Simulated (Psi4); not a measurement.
# SbH3 (SMILES [H][Sb]([H])[H]): B3LYP/def2-TZVP (Cholesky decomposition, core potential, cholesky tolerance 0.001, sweep point 6)

What is the vertical ionisation energy of SbH3 at B3LYP/def2-TZVP (Cholesky decomposition, core potential, cholesky tolerance 0.001, sweep point 6)? The job is set up through a Python script.

The results are computed with Psi4 1.11.

2 further runs of the same task are left out: 2 set aside as unsound or not needed.

## (1) The structure to begin with

SbH3 has 4 atoms, charge 0, and is taken as a singlet. As SMILES, `[H][Sb]([H])[H]`. The shape comes from GFN2-xTB, which is rough for such elements, and wasn't checked as a minimum.

Bond lengths: Sb1–H2 1.686 Å, Sb1–H3 1.685 Å, Sb1–H4 1.686 Å. Angles: H2–Sb1–H3 88.9°, H2–Sb1–H4 88.6°, H3–Sb1–H4 88.8°.

## (2) A single-point energy at B3LYP/def2-TZVP (Cholesky decomposition, core potential, cholesky tolerance 0.001, sweep point 6)

The input, h3sb.py:

```python
import psi4

psi4.set_memory(1600000000)
psi4.set_num_threads(1)
psi4.set_output_file('run.log', False)

geom = psi4.geometry("""
0 1
Sb    -0.005390     0.006960     0.745310
H      1.362810    -0.030960    -0.238400
H     -0.656650     1.191140    -0.261420
H     -0.700770    -1.167140    -0.245490
symmetry c1
""")

psi4.set_options({
    'basis': 'def2-TZVP',
    'reference': 'rks',
    'puream': True,
    'scf_type': 'cd',
    'dft_radial_points': 99,
    'dft_spherical_points': 590,
    'cholesky_tolerance': 0.001,
})

E = psi4.energy('b3lyp', molecule=geom)
print(f'total energy {E:.8f} hartree = {E * 27.211386:.5f} eV')
```

Run with:

```
python h3sb.py
```

run.log (excerpt; [...] marks lines left out):

```text
[...]
    !!!  WARNING: ECP capability is in beta. Please check occupations closely.  !!!
[...]
  Running in c1 symmetry.
[...]
  Nuclear repulsion =   22.333711328745839
[...]
  Multiplicity = 1
[...]
  Nalpha       = 13
  Nbeta        = 13
[...]
    Number of basis functions: 68
[...]
   @RKS iter   1:  -241.84363212368112   -1.38322e+00   1.13346e-02 ADIIS/DIIS
[...]
   @RKS iter   7:  -242.11771960661071   -7.33722e-08   4.13743e-07 DIIS
[...]
    Orbital Energies [Eh]
    ---------------------
    Doubly Occupied:
       1A     -5.710706     2A     -3.938727     3A     -3.938242
       4A     -3.933222     5A     -1.296466     6A     -1.296459
       7A     -1.292047     8A     -1.292042     9A     -1.288876
      10A     -0.586736    11A     -0.342897    12A     -0.342405
      13A     -0.275343
[...]
  @RKS Final Energy:  -242.11771960661071
   => Energetics <=
    Nuclear Repulsion Energy =             22.3337113287458386
    One-Electron Energy =                -466.0864701186153525
    Two-Electron Energy =                 218.3041983512755166
    DFT Exchange-Correlation Energy =     -16.6691591680166979
    Empirical Dispersion Energy =           0.0000000000000000
    VV10 Nonlocal Energy =                  0.0000000000000000
    Total Energy =                       -242.1177196066107058
[...]
 Multipole Moments:
 ------------------------------------------------------------------------------------
     Multipole            Electronic (a.u.)      Nuclear  (a.u.)        Total (a.u.)
 ------------------------------------------------------------------------------------
 L = 1.  Multiply by 2.5417464519 to convert [e a0] to [Debye]
 Dipole X            :         -0.0339687            0.0321278           -0.0018408
 Dipole Y            :          0.0446907           -0.0414860            0.0032047
 Dipole Z            :          4.6328290           -4.4425198            0.1903092
 Magnitude           :                                                    0.1903451
[...]
```

Standard output:

```text
total energy -242.11771961 hartree = -6588.35873 eV
```

It took 8.4 s on 1 thread of Intel Xeon Platinum 8375C at 2.90GHz (Ice Lake), shared host; peak memory 0.65 GiB.

## (3) The doublet cation, same level

The input, job.py:

```python
import psi4

psi4.set_memory('1600 MB')
psi4.set_num_threads(1)
psi4.set_output_file('run.log', False)

mol = psi4.geometry("""
1 2
Sb    -0.005390     0.006960     0.745310
H      1.362810    -0.030960    -0.238400
H     -0.656650     1.191140    -0.261420
H     -0.700770    -1.167140    -0.245490
symmetry c1
""")

options = {'basis': 'def2-TZVP', 'reference': 'uks', 'puream': True, 'scf_type': 'cd', 'dft_radial_points': 99, 'dft_spherical_points': 590, 'cholesky_tolerance': 0.001, 'maxiter': 150}
psi4.set_options(options)

result, w = psi4.energy("b3lyp", molecule=mol, return_wfn=True)
print('E =', round(result, 9))
```

Run with:

```
python job.py
```

run.log (excerpt; [...] marks lines left out):

```text
[...]
    !!!  WARNING: ECP capability is in beta. Please check occupations closely.  !!!
[...]
  Running in c1 symmetry.
[...]
  Nuclear repulsion =   22.333711328745839
[...]
  Multiplicity = 2
[...]
  Nalpha       = 13
  Nbeta        = 12
[...]
    Number of basis functions: 68
[...]
   @UKS iter   1:  -241.60296177844214   -1.14255e+00   9.19012e-03 ADIIS/DIIS
[...]
   @UKS iter   8:  -241.74501790819409   -9.67258e-08   4.56787e-07 DIIS
[...]
   @S^2 Observed:                7.521506232E-01
[...]
    Orbital Energies [Eh]
    ---------------------
    Alpha Occupied:
       1A     -6.015729     2A     -4.245256     3A     -4.239960
       4A     -4.239477     5A     -1.600756     6A     -1.600720
       7A     -1.599504     8A     -1.593662     9A     -1.593615
      10A     -0.870312    11A     -0.607312    12A     -0.606688
      13A     -0.571675
    Alpha Virtual:
      14A     -0.259646    15A     -0.259271    16A     -0.186903
      17A     -0.083607    18A     -0.075272    19A     -0.075158
      20A     -0.072482    21A     -0.067407    22A     -0.067329
      23A      0.062334    24A      0.092243    25A      0.092321
[...]
  @UKS Final Energy:  -241.74501790819409
   => Energetics <=
    Nuclear Repulsion Energy =             22.3337113287458386
    One-Electron Energy =                -458.4605786323688790
    Two-Electron Energy =                 210.8237373161282733
    DFT Exchange-Correlation Energy =     -16.4418879206993225
    Empirical Dispersion Energy =           0.0000000000000000
    VV10 Nonlocal Energy =                  0.0000000000000000
    Total Energy =                       -241.7450179081940860
[...]
 Multipole Moments:
 ------------------------------------------------------------------------------------
     Multipole            Electronic (a.u.)      Nuclear  (a.u.)        Total (a.u.)
 ------------------------------------------------------------------------------------
 L = 1.  Multiply by 2.5417464519 to convert [e a0] to [Debye]
 Dipole X            :         -0.0325966            0.0321278           -0.0004688
 Dipole Y            :          0.0425009           -0.0414860            0.0010149
 Dipole Z            :          4.4482316           -4.4425198            0.0057118
 Magnitude           :                                                    0.0058201
[...]
```

Standard output:

```text
E = -241.745017908
```

Wall time 12 s (1 thread of Intel Xeon Platinum 8375C at 2.90GHz (Ice Lake), shared host); peak memory 0.65 GiB.

## (4) What came out

Level: B3LYP/def2-TZVP (Cholesky decomposition, core potential, cholesky tolerance 0.001, sweep point 6).

| quantity | value |
| --- | --- |
| singlet SbH3: total energy | -242.11772 Eh |
| singlet SbH3: dipole moment | 0.48 D |
| singlet SbH3: HOMO energy | -7.49 eV |
| singlet SbH3: LUMO energy | -0.36 eV |
| singlet SbH3: HOMO–LUMO gap | 7.13 eV |
| doublet cation: total energy | -241.74502 Eh |
| doublet cation: HOMO energy (highest over α and β) | -15.56 eV |
| doublet cation: LUMO energy (lowest over α and β) | -12.83 eV |
| doublet cation: ⟨S²⟩ | 0.752 |
| vertical ionisation energy (to the doublet cation) | 10.142 eV |

**Reading.** The vertical ionisation energy comes to 10.14 eV (234 kcal/mol). −ε(HOMO) before ionisation, 7.49 eV, is 2.65 eV below this ionisation energy.
